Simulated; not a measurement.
# InNi2SbO6: one candidate structure

Where does InNi2SbO6 go from the start given, K2NaScF6 type (Fm-3m, No. 225)?

Method: DFT PBE, scalar-relativistic, plane waves, PAW.

**1. Starting point**

It takes space group Fm-3m (No. 225, cubic). Conventional cell: a = 7.602 Å, b = 7.602 Å, c = 7.602 Å, α = 90.00°, β = 90.00°, γ = 90.00°. Around In (site symmetry m-3m) lie 6 O at 2.02 Å. Around Ni (site symmetry -43m) lie 12 O at 2.69 Å. Sb (site symmetry m-3m) has 6 O at 1.78 Å in its first shell of neighbours. O (site symmetry 4mm) is surrounded by 1 Sb at 1.78 Å and 1 In at 2.02 Å.

Coordinates:

```
CELL_PARAMETERS angstrom
0.00000 3.80105 3.80105
3.80105 0.00000 3.80105
3.80105 3.80105 0.00000
ATOMIC_POSITIONS crystal
In 0.50000 0.50000 0.50000
Ni 0.25000 0.25000 0.25000
Ni 0.75000 0.75000 0.75000
Sb 0.00000 0.00000 0.00000
O 0.76580 0.23420 0.23420
O 0.23420 0.76580 0.23420
O 0.23420 0.76580 0.76580
O 0.76580 0.23420 0.76580
O 0.23420 0.23420 0.76580
O 0.76580 0.76580 0.23420
```

**2. A first look at the start**

The input, input.yaml:

```yaml
crystal:
  lattice:
    - [0.0, 3.8010542118, 3.8010542118]
    - [3.8010542118, 0.0, 3.8010542118]
    - [3.8010542118, 3.8010542118, 0.0]
  atoms:
    - { symbol: In, position: [0.5, 0.5, 0.5] }
    - { symbol: Ni, position: [0.25, 0.25, 0.25], spin: 2.0 }
    - { symbol: Ni, position: [0.75, 0.75, 0.75], spin: 2.0 }
    - { symbol: Sb, position: [0.0, 0.0, 0.0] }
    - { symbol: O, position: [0.7658, 0.2342, 0.2342] }
    - { symbol: O, position: [0.2342, 0.7658, 0.2342] }
    - { symbol: O, position: [0.2342, 0.7658, 0.7658] }
    - { symbol: O, position: [0.7658, 0.2342, 0.7658] }
    - { symbol: O, position: [0.2342, 0.2342, 0.7658] }
    - { symbol: O, position: [0.7658, 0.7658, 0.2342] }
basis:
  ecutwfc: 420
kpoints:
  mp_grid: { grid: [4, 4, 4] }
hamiltonian:
  xc: pbe
scf:
  occupations: { method: gaussian, width: 0.1 }
  lower_state_search: "off"
output:
  forces: true
  stress: true
  eigenvalues: true
  populations: true
magnetization:
  spin_polarized: true
```

Command:

```bash
> dft run input.yaml --threads 1 --pin off --max-ram 2560MiB --backend cpu --events-out ev --progress --plain --runs-dir out
```

Log, shortened:

```text
[...]
SCF converged after 16 iterations
Magnetization: 4.0000 μB (52.0000 up, 48.0000 down)
Absolute magnetization: 4.1272 μB (∫|ρ↑−ρ↓|, with the PAW one-centre terms)
Spin contamination: 0.0076 ħ² per cell (⟨S²⟩ above its minimum at these occupations)
[...]
Free energy (F): -27151.142311 eV
[...]
E sigma→0 (E₀):  -27151.117552 eV
Entropy (-TS):   -0.049519 eV (-4.952 meV/atom)
Fermi energy:    10.691882 eV
[...]
--- Forces (eV/Å), atoms counted from 1 ---
  atom   1  In     0.00000000    -0.00000000    -0.00000000
  atom   2  Ni     0.00000000     0.00000000     0.00000000
  atom   3  Ni     0.00000000     0.00000000    -0.00000000
  atom   4  Sb     0.00000000    -0.00000000     0.00000000
  atom   5  O      5.63556409    -0.00000000     0.00000000
  atom   6  O     -0.00000000     5.63556409    -0.00000000
  atom   7  O     -5.63556409     0.00000000    -0.00000000
  atom   8  O      0.00000000    -5.63556409     0.00000000
[...]
--- Stress (GPa, compression-positive) ---
       46.424863       0.000000      -0.000000
        0.000000      46.424863       0.000000
        0.000000      -0.000000      46.424863
  P = ⅓ Tr σ = 46.4249 GPa (464.249 kbar)
--- Band table (eV; the first three rows and the last of 16) ---
[...]
--- Löwdin populations: 10 sites ---
  site symbol       q [e]    m [muB]
     0     In     11.9927    -0.0238
     1     Ni     16.9029     1.4096
     2     Ni     16.9029     1.4096
     3     Sb     12.4980    -0.0209
     4      O      6.8610     0.2090
     5      O      6.8610     0.2090
     6      O      6.8610     0.2090
     7      O      6.8610     0.2090
     8      O      6.8610     0.2090
     9      O      6.8610     0.2090
  spilling = 0.005378 (of n_electrons = 100.000000)
```

Run time: 11 s. Hardware: 1 thread of Arm Neoverse V2, shared host; peak memory 0.46 GiB.

Per atom:

```csv
atom,moment in the atom's sphere (μB),Löwdin electrons
In1,0.00,11.99
Ni2,1.43,16.90
Ni3,1.43,16.90
Sb4,0.00,12.50
O5,0.17,6.86
O6,0.17,6.86
O7,0.17,6.86
O8,0.17,6.86
O9,0.17,6.86
O10,0.17,6.86
```

The Löwdin counts miss 0.54 of the 100 electrons, which the atomic orbitals do not span, so they are no charges.

From the probe: pressure 46.4 GPa, largest force 5.64 eV/Å, gap on this mesh none (metal). Stress or forces are large, so a loose relaxation on a coarse mesh comes first.

**3. A loose first relaxation**

The input, input.yaml:

```yaml
crystal:
  lattice:
    - [0.0, 3.8010542118, 3.8010542118]
    - [3.8010542118, 0.0, 3.8010542118]
    - [3.8010542118, 3.8010542118, 0.0]
  atoms:
    - { symbol: In, position: [0.5, 0.5, 0.5] }
    - { symbol: Ni, position: [0.25, 0.25, 0.25], spin: 1.57 }
    - { symbol: Ni, position: [0.75, 0.75, 0.75], spin: 1.57 }
    - { symbol: Sb, position: [0.0, 0.0, 0.0] }
    - { symbol: O, position: [0.7658, 0.2342, 0.2342], spin: 0.19 }
    - { symbol: O, position: [0.2342, 0.7658, 0.2342], spin: 0.19 }
    - { symbol: O, position: [0.2342, 0.7658, 0.7658], spin: 0.19 }
    - { symbol: O, position: [0.7658, 0.2342, 0.7658], spin: 0.19 }
    - { symbol: O, position: [0.2342, 0.2342, 0.7658], spin: 0.19 }
    - { symbol: O, position: [0.7658, 0.7658, 0.2342], spin: 0.19 }
basis:
  ecutwfc: 420
kpoints:
  mp_grid: { grid: [4, 4, 4] }
hamiltonian:
  xc: pbe
scf:
  occupations: { method: gaussian, width: 0.1 }
  lower_state_search: "off"
output:
  forces: true
  stress: true
  eigenvalues: true
  populations: true
magnetization:
  spin_polarized: true
relax:
  adjacent_minimum: "off"
  f_tol: 0.04
  max_steps: 70
  cell: { stress_tol: 0.4 }
```

Command:

```bash
> dft run input.yaml --threads 1 --pin off --max-ram 2560MiB --backend cpu --events-out ev --progress --plain --runs-dir out
```

Log:

```text
Warning: RAYON_NUM_THREADS=1 ignored (pool sized by the plan → 1); use --threads N
Engine: dft, aarch64-unknown-linux-gnu
Pseudopotentials: kind: paw
Pseudopotential: In, paw, valence charge 13, recommended cutoff 420 eV (normal), In.paw
Pseudopotential: Ni, paw, valence charge 18, recommended cutoff 420 eV (normal), Ni.paw
Pseudopotential: Sb, paw, valence charge 15, recommended cutoff 420 eV (normal), Sb.paw
Pseudopotential: O, paw, valence charge 6, recommended cutoff 420 eV (normal), O.paw
Functional definition: PBE
  parameter kappa = 0.804
  parameter beta = 0.06672455060314922
  exchange = pbe_x(kappa = kappa, mu = beta*pi^2/3)
  correlation = pbe_c(beta = beta)
Crystal: 10 atoms, lattice volume = 109.835 Å³
Basis set: ecut = 420 eV, 2109 PW (Γ), exchange–correlation on 72×72×72 points (8 copies of the dense FFT grid, shifted against one another)
Bands: 63, of which v1, the nominal top of the filled ones, is band 50 counted from 1 (49 counted from 0)
Symmetry: 48 space group operations
Space group: Fm-3m (ITA 225), of the structure as read, at distance tolerance 4.8e-5 Å
Magnetic group: BNS 225.116 (UNI 1618), of the structure as read, at distance tolerance 4.8e-5 Å
k-points: 8 of 64
Non-local potential: In, projectors of the file, l = 0: 2, l = 1: 2, l = 2: 2, l = 3: 2
Non-local potential: Ni, projectors of the file, l = 0: 3, l = 1: 2, l = 2: 3, l = 3: 1
Non-local potential: Sb, projectors of the file, l = 0: 2, l = 1: 2, l = 2: 2, l = 3: 2
Non-local potential: O, projectors of the file, l = 0: 2, l = 1: 2, l = 2: 1
PAW form: soft (Blöchl's): semilocal exchange-correlation on the pseudo side does not see the compensation charge
PAW one-centre angular grid: In, 590 points (default); XC on 64 Gauss nodes
PAW one-centre angular grid: Ni, 590 points (default); XC on 64 Gauss nodes
PAW one-centre angular grid: Sb, 590 points (default); XC on 64 Gauss nodes
PAW one-centre angular grid: O, 110 points (default); XC on 64 Gauss nodes
Initial density: superposition of atomic densities (chi_scale 0.1, normalization cell, long waves kept (reshape's long-wave potential 0.04 eV rms))
Starting moments: Σ|m| = 4.28 μB on 8 of 10 sites
Initial wavefunctions: pseudopotential atomic-orbital guess
Functional: x = pbe(κ = 0.804, μ = 0.2195149727645171), c = pbe(β = 0.06672455060314922)
SCF iter   1: F=—  HF=-27168.592575 eV  |F-HF|=—  |Δ(HF+E_count)|=         —  Δρ=2.67e-1 (↑8.64e-2 ↓2.67e-1)  dr2=1.07e2  dr2_m=8.98e0  M=1.227 μB ∫|m|=1.371 μB  β_m=0.30  ethr=3.10e-3  ⟨swp⟩=5.2  Hψ=3841  notcnv=0  defer=10
preconditioner: auto → Kerker (q_TF=auto, 2.686 Å⁻¹)  [metal: Δε(μ)=0.075 eV  Ē_g=16.774 eV  σ=0.100 eV  W_gap=0.41  n_scr=26 (ndim 8)  ℏωp=32.5 eV  f_vac=0.000  D(μ)=6.98/eV (n_scr^D=64)]
spin=Collinear: Kerker preconditioning applied to the charge; magnetization (m = ρ↑ − ρ↓) channel mixes plain (no charge-response kernel on spin).
SCF iter   2: F=—  HF=-27153.546532 eV  |F-HF|=—  |Δ(HF+E_count)|=    1.50e1  Δρ=9.55e-2 (↑4.46e-2 ↓9.55e-2)  dr2=9.64e0  dr2_m=1.88e0  M=4.000 μB ∫|m|=4.062 μB  β_m=0.30  ethr=3.10e-3  ⟨swp⟩=3.7  Hψ=2375  notcnv=0  defer=96
SCF iter   3: F=—  HF=-27152.059376 eV  |F-HF|=—  |Δ(HF+E_count)|=    1.49e0  Δρ=7.49e-2 (↑3.16e-2 ↓7.49e-2)  dr2=1.14e1  dr2_m=8.62e-1  M=3.605 μB ∫|m|=3.646 μB  β_m=0.30  ethr=3.10e-3  ⟨swp⟩=2.4  Hψ=2081  notcnv=0  defer=84
SCF iter   4: F=—  HF=-27151.793233 eV  |F-HF|=—  |Δ(HF+E_count)|=   2.66e-1  Δρ=9.76e-2 (↑1.75e-2 ↓9.76e-2)  dr2=9.16e0  dr2_m=1.98e0  M=4.000 μB ∫|m|=4.119 μB  β_m=0.30  ethr=3.10e-3  ⟨swp⟩=2.5  Hψ=1446  notcnv=0  defer=86
SCF iter   5: F=—  HF=-27151.160493 eV  |F-HF|=—  |Δ(HF+E_count)|=   6.33e-1  Δρ=4.58e-2 (↑6.99e-3 ↓4.58e-2)  dr2=1.95e0  dr2_m=5.75e-1  M=4.000 μB ∫|m|=4.088 μB  β_m=0.30  ethr=3.10e-3  ⟨swp⟩=2.1  Hψ=1464  notcnv=0  defer=82
SCF iter   6: F=—  HF=-27151.119945 eV  |F-HF|=—  |Δ(HF+E_count)|=   4.05e-2  Δρ=1.25e-2 (↑9.42e-3 ↓1.25e-2)  dr2=2.41e-1  dr2_m=4.03e-2  M=4.000 μB ∫|m|=4.070 μB  β_m=0.30  ethr=1.95e-3  ⟨swp⟩=2.1  Hψ=1257  notcnv=0  defer=86
Mixer restart at iter 6: flushing history
spin-set hold released at iteration 6 (site moments contracting): the magnetisation degrees of freedom join the quasi-Newton model from the next iteration; the mixer history was flushed
SCF iter   7: F=—  HF=-27151.130845 eV  |F-HF|=—  |Δ(HF+E_count)|=   1.09e-2  Δρ=1.95e-2 (↑4.13e-3 ↓1.95e-2)  dr2=3.31e-1  dr2_m=1.25e-1  M=4.000 μB ∫|m|=4.096 μB  β_m=0.25  ethr=2.41e-4  ⟨swp⟩=2.0  Hψ=1245  notcnv=0  defer=86
SCF iter   8: F=—  HF=-27151.114078 eV  |F-HF|=—  |Δ(HF+E_count)|=   1.68e-2  Δρ=7.33e-3 (↑4.96e-3 ↓7.33e-3)  dr2=2.58e-2  dr2_m=3.48e-2  M=4.000 μB ∫|m|=4.092 μB  β_m=0.16  ethr=2.41e-4  ⟨swp⟩=1.4  Hψ=1165  notcnv=0  defer=86
SCF iter   9: F=—  HF=-27151.123464 eV  |F-HF|=—  |Δ(HF+E_count)|=   9.39e-3  Δρ=4.92e-3 (↑3.98e-3 ↓4.92e-3)  dr2=1.66e-2  dr2_m=1.41e-2  M=4.000 μB ∫|m|=4.098 μB  β_m=0.41  ethr=2.58e-5  ⟨swp⟩=1.6  Hψ=946  notcnv=0  defer=86
SCF iter  10: F=—  HF=-27151.140169 eV  |F-HF|=—  |Δ(HF+E_count)|=   1.67e-2  Δρ=5.39e-3 (↑2.34e-3 ↓5.39e-3)  dr2=2.22e-2  dr2_m=1.33e-2  M=4.000 μB ∫|m|=4.116 μB  β_m=0.55  ethr=1.66e-5  ⟨swp⟩=2.0  Hψ=1337  notcnv=0  defer=86
SCF iter  11: F=—  HF=-27151.143591 eV  |F-HF|=—  |Δ(HF+E_count)|=   3.42e-3  Δρ=6.63e-3 (↑4.06e-4 ↓6.63e-3)  dr2=4.69e-2  dr2_m=1.06e-2  M=4.000 μB ∫|m|=4.135 μB  β_m=0.63  ethr=1.66e-5  ⟨swp⟩=2.1  Hψ=1609  notcnv=0  defer=86
SCF iter  12: F=—  HF=-27151.142287 eV  |F-HF|=—  |Δ(HF+E_count)|=   1.30e-3  Δρ=1.85e-4 (↑1.79e-4 ↓1.85e-4)  dr2=2.32e-4  dr2_m=1.07e-5  M=4.000 μB ∫|m|=4.128 μB  β_m=0.81  ethr=1.66e-5  ⟨swp⟩=1.6  Hψ=1177  notcnv=0  defer=86
SCF iter  13: F=—  HF=-27151.142252 eV  |F-HF|=—  |Δ(HF+E_count)|=   3.46e-5  Δρ=8.50e-5 (↑8.50e-5 ↓7.96e-5)  dr2=6.09e-5  dr2_m=3.34e-7  M=4.000 μB ∫|m|=4.127 μB  β_m=0.91  ethr=2.32e-7  ⟨swp⟩=2.2  Hψ=1305  notcnv=0  defer=86
SCF iter  14: F=—  HF=-27151.142305 eV  |F-HF|=—  |Δ(HF+E_count)|=   5.25e-5  Δρ=1.72e-4 (↑1.83e-5 ↓1.72e-4)  dr2=1.75e-5  dr2_m=6.55e-6  M=4.000 μB ∫|m|=4.127 μB  β_m=0.95  ethr=6.09e-8  ⟨swp⟩=2.1  Hψ=1412  notcnv=0  defer=86
SCF iter  15: F=—  HF=-27151.142311 eV  |F-HF|=—  |Δ(HF+E_count)|=   6.40e-6  Δρ=6.05e-5 (↑9.66e-6 ↓6.05e-5)  dr2=3.04e-6  dr2_m=9.00e-7  M=4.000 μB ∫|m|=4.127 μB  β_m=0.88  ethr=1.75e-8  ⟨swp⟩=2.0  Hψ=1154  notcnv=0  defer=86
SCF iter  16: F=—  HF=-27151.142311 eV  |F-HF|=—  |Δ(HF+E_count)|=   6.28e-8  Δρ=3.88e-5 (↑3.17e-6 ↓3.88e-5)  dr2=1.54e-6  dr2_m=3.69e-7  M=4.000 μB ∫|m|=4.127 μB  β_m=0.94  ethr=3.04e-9  ⟨swp⟩=1.8  Hψ=1061  notcnv=0  defer=86
SCF iter  17: F=-27151.142311 eV  HF=-27151.142311 eV  |F-HF|=4.19e-9  |Δ(HF+E_count)|=   6.35e-8  Δρ=2.31e-6 (↑9.21e-7 ↓2.31e-6)  dr2=1.00e-8  dr2_m=1.27e-9  M=4.000 μB ∫|m|=4.127 μB  ethr=1.00e-10  ⟨swp⟩=10.2  Hψ=4865  notcnv=0
SCF 1 converged in 17 iterations: F = -27151.142311 eV  dr2 = 1.00e-8
relax step   1: F+E_penalty+E_count = -27151.14231124 eV  Δ(F+E_penalty+E_count) = +0.000e0 eV  max|allowed force component| = 5.636e0 eV/Å  Δτ_max = 0.0000 Å  P = +46.425 GPa  Ω = 109.835 Å³  (17 SCF iters, dr2 threshold 1.00e-7 eV, accepted)
[... from here on, the SCF cycles and remarks between the steps are left out ...]
relax step   2: F+E_penalty+E_count = -27154.34575181 eV  Δ(F+E_penalty+E_count) = -3.203e0 eV  max|allowed force component| = 8.414e-1 eV/Å  Δτ_max = 0.0457 Å  P = +5.027 GPa  Ω = 126.840 Å³  energy of the carried Pulay correction = -7.696e-2 eV  (11 SCF iters, dr2 threshold 1.00e-6 eV, accepted)
relax step   3: F+E_penalty+E_count = -27154.41468621 eV  Δ(F+E_penalty+E_count) = -6.893e-2 eV  max|allowed force component| = 2.462e-1 eV/Å  Δτ_max = 0.0101 Å  P = +1.365 GPa  Ω = 129.073 Å³  energy of the carried Pulay correction = -8.626e-2 eV  (9 SCF iters, dr2 threshold 1.00e-6 eV, accepted)
relax step   4: F+E_penalty+E_count = -27154.41807315 eV  Δ(F+E_penalty+E_count) = -3.387e-3 eV  max|allowed force component| = 7.677e-3 eV/Å  Δτ_max = 0.0047 Å  P = -0.084 GPa  Ω = 130.017 Å³  energy of the carried Pulay correction = -9.014e-2 eV  (9 SCF iters, dr2 threshold 1.00e-6 eV, accepted)
relax step   5: F+E_penalty+E_count = -27154.60923936 eV  Δ(F+E_penalty+E_count) = -1.912e-1 eV  max|allowed force component| = 2.059e-2 eV/Å  Δτ_max = 0.0000 Å  P = +1.878 GPa  Ω = 130.017 Å³  stress off target by 1.88e0 GPa  SCF on the basis re-selected at this cell (its energy is not comparable with the rows above)  (9 SCF iters)
relax step   6: F+E_penalty+E_count = -27154.61290987 eV  Δ(F+E_penalty+E_count) = -3.671e-3 eV  max|allowed force component| = 4.564e-3 eV/Å  Δτ_max = 0.0018 Å  P = +0.173 GPa  Ω = 131.569 Å³  energy of the carried Pulay correction = -6.258e-3 eV  (8 SCF iters, dr2 threshold 1.00e-6 eV, accepted)
relax step   7: F+E_penalty+E_count = -27154.61932345 eV  Δ(F+E_penalty+E_count) = -6.414e-3 eV  max|allowed force component| = 4.254e-3 eV/Å  Δτ_max = 0.0000 Å  P = +0.188 GPa  Ω = 131.569 Å³  stress off target by 1.88e-1 GPa  SCF on the basis re-selected at this cell (its energy is not comparable with the rows above)  (9 SCF iters)
basis re-selected at this cell: Δ(F+E_penalty+E_count) = -6.414e-3 eV, ΔP = +0.014 GPa vs the last step (what re-selecting the basis moved, of the pressure what is left beyond the Pulay correction that the steps carried, after the strain that the cell walked since its last selection, with what the two solves' SCF thresholds leave and, on support functions, any second-order correction that the steps lacked; it is no measure of the basis error at this ecutwfc). This SCF's stress stands 1.88e-1 GPa from its target on what of the cell is left free (relax.cell.stress_tol is 4.00e-1 GPa) and its largest allowed force component is 4.25e-3 eV/Å (relax.f_tol is 4.00e-2 eV/Å): within both
SCF converged after 9 iterations
Magnetization: 4.0000 μB (52.0000 up, 48.0000 down)
Absolute magnetization: 4.1631 μB (∫|ρ↑−ρ↓|, with the PAW one-centre terms)
Spin contamination: 0.0084 ħ² per cell (⟨S²⟩ above its minimum at these occupations)
Per-site moments (μB) at R_I (Å): [(-0.0009074128641717336, 0.8594865870467704), (1.415577649534235, 1.1777790821287768), (1.415577649534234, 1.1777790821287766), (-0.004092552595437529, 0.8057104573102901), (0.186559611502405, 0.8057104573102905), (0.1865596115024052, 0.8057104573102905), (0.18655961150240524, 0.8057104573102901), (0.1865596115024053, 0.8057104573102901), (0.18655961150240524, 0.8057104573102905), (0.1865596115024053, 0.8057104573102901)]
Free energy (F): -27154.619323 eV
Harris-Foulkes:  -27154.619323 eV  (|F-HF|=0.00e0)
Internal energy: -27154.559448 eV  (E = F + TS)
E sigma→0 (E₀):  -27154.589386 eV
Entropy (-TS):   -0.059876 eV (-5.988 meV/atom)
Fermi energy:    7.967536 eV
--- Per-component energies (eV) ---
  E_band       = -1108.728174
  E_kinetic    = 2053.263741
  E_local      = -13335.062477  (includes V_loc(G=0)·N_el)
  E_nonlocal   = 2342.604817
  E_hartree    = 5462.463472
  E_xc         = -948.267641
  E_vxc        = -956.103469  (∫ρ·V_xc dr)
  E_paw        = -12982.606425  (= ΣΔE_a)
  E_vpaw       = -2138.373730  (= ΣTr[D̂ρ^β])
  E_aug_tail   = 0.015729  (compensation charges beyond the density's cutoff)
  E_ewald      = -9746.970664
  E_smearing   = -0.059876  (= −TS)
  E_closure    = -0.000000  (closes the sum)
  Σ components = -27154.619323   (vs F -27154.619323, Δ=0.00e0)
--- Forces (eV/Å), atoms counted from 1 ---
  atom   1  In     0.00000000    -0.00000000    -0.00000000
  atom   2  Ni     0.00000000     0.00000000     0.00000000
  atom   3  Ni    -0.00000000     0.00000000    -0.00000000
  atom   4  Sb     0.00000000    -0.00000000    -0.00000000
  atom   5  O      0.00425422     0.00000000     0.00000000
  atom   6  O     -0.00000000     0.00425422    -0.00000000
  atom   7  O     -0.00425422    -0.00000000    -0.00000000
  atom   8  O      0.00000000    -0.00425422     0.00000000
  atom   9  O      0.00000000    -0.00000000     0.00425422
  atom  10  O     -0.00000000     0.00000000    -0.00425422
  max |Σ_I F_I| component: 6.87e-18 eV/Å
--- Stress (GPa, compression-positive) ---
        0.187584      -0.000000      -0.000000
       -0.000000       0.187584      -0.000000
       -0.000000      -0.000000       0.187584
  P = ⅓ Tr σ = 0.1876 GPa (1.876 kbar)
--- Band table (eV; the first three rows and the last of 16) ---
  k-point 0 ↑: bands = ["-95.6980", "-95.6980", "-56.1061", "-56.1061", "-56.1061", "-56.1060", "-56.1060", "-56.1060", "-20.5827", "-20.5827", "-20.3001", "-20.3001", "-20.3001", "-11.0342", "-9.3348", "-9.3348", "-9.3348", "-8.7986", "-8.7986", "-4.3361", "-4.3361", "-4.3361", "-3.9201", "-3.9201", "-1.5271", "2.4302", "2.4302", "2.4302", "4.4568", "4.4568", "4.4568", "5.9015", "5.9015", "5.9015", "5.9252", "5.9252", "5.9252", "6.3283", "6.3283", "6.4196", "6.4196", "6.4196", "6.5035", "6.5035", "6.5152", "6.5152", "6.5152", "7.0284", "7.0284", "7.5084", "7.5084", "7.5084", "8.4164", "9.9017", "10.1726", "15.7670", "15.7670", "15.7670", "16.7562", "16.7562", "16.7562", "17.8783", "18.0883"]
[... 3 lines left out ...]
--- Relaxed structure (5 steps of the walk, 5 accepted, 2 SCFs on fresh bases) ---
  F+E_penalty+E_count = -27154.61932345 eV   max|allowed force component| = 4.254e-3 eV/Å   (the final SCF, on the basis selected at the relaxed cell)
  cell:  # Å, volume = 131.5694 Å³
    - [-3.79605215510227e-33, 4.0368413196534805, 4.0368413196534805]
    - [4.0368413196534805, 3.311991727332692e-34, 4.0368413196534805]
    - [4.0368413196534805, 4.0368413196534805, -3.566760423026915e-34]
  atoms:
    - { symbol: In, position: [0.5, 0.5, 0.5] }
    - { symbol: Ni, position: [0.25, 0.25, 0.25] }
    - { symbol: Ni, position: [0.75, 0.75, 0.75] }
    - { symbol: Sb, position: [-3.651036537372243e-19, -5.020175238886836e-19, 5.020175238886837e-19] }
    - { symbol: O, position: [0.758073538491843, 0.241926461508157, 0.241926461508157] }
    - { symbol: O, position: [0.241926461508157, 0.758073538491843, 0.241926461508157] }
    - { symbol: O, position: [0.2419264615081569, 0.7580735384918431, 0.7580735384918431] }
    - { symbol: O, position: [0.7580735384918431, 0.2419264615081569, 0.7580735384918431] }
    - { symbol: O, position: [0.24192646150815697, 0.24192646150815697, 0.758073538491843] }
    - { symbol: O, position: [0.7580735384918431, 0.7580735384918431, 0.2419264615081569] }
--- Löwdin populations: 10 sites ---
  site symbol       q [e]    m [muB]
     0     In     11.9826    -0.0286
     1     Ni     16.9308     1.3950
     2     Ni     16.9308     1.3950
     3     Sb     12.7475    -0.0279
     4      O      6.8166     0.2166
     5      O      6.8166     0.2166
     6      O      6.8166     0.2166
     7      O      6.8166     0.2166
     8      O      6.8166     0.2166
     9      O      6.8166     0.2166
  spilling = 0.005086 (of n_electrons = 100.000000)
```

Run time: 64 s. Hardware: 1 thread of Arm Neoverse V2, shared host; peak memory 0.52 GiB.

Step by step:

```csv
step,energy from step 1 (eV/cell),largest force component (eV/Å),pressure (GPa),volume (Å³)
1,0.0000,5.6356,46.42,109.84
2,-3.2034,0.8414,5.03,126.84
3,-3.2724,0.2462,1.36,129.07
4,-3.2758,0.0077,-0.08,130.02
5,-3.4669,0.0206,1.88,130.02
6,-3.4706,0.0046,0.17,131.57
7,-3.4770,0.0043,0.19,131.57
```

Step 1 is the start. Steps 5, 7 each repeat the geometry before them on a plane-wave basis chosen anew, so the energy can jump there without any move.

Lengths and angles in the start's conventional setting:

|  | before | after | change |
| --- | --- | --- | --- |
| a (Å) | 7.602 | 8.074 | +6.2 % |
| b (Å) | 7.602 | 8.074 | +6.2 % |
| c (Å) | 7.602 | 8.074 | +6.2 % |
| volume (Å³/atom) | 10.98 | 13.16 | +19.8 % |
| shortest distance (Å) | 1.780 | 1.953 | +9.7 % |
| space group (0.01 Å) | Fm-3m | Fm-3m | same |

The run keeps the 48 symmetry operations of the start, so it could not have lowered the symmetry.

Per atom:

```csv
atom,moment in the atom's sphere (μB),Löwdin electrons
In1,0.00,11.98
Ni2,1.42,16.93
Ni3,1.42,16.93
Sb4,0.00,12.75
O5,0.19,6.82
O6,0.19,6.82
O7,0.19,6.82
O8,0.19,6.82
O9,0.19,6.82
O10,0.19,6.82
```

The Löwdin counts miss 0.51 of the 100 electrons, which the atomic orbitals do not span, so they are no charges.

(Continued in part 2 of 2.)
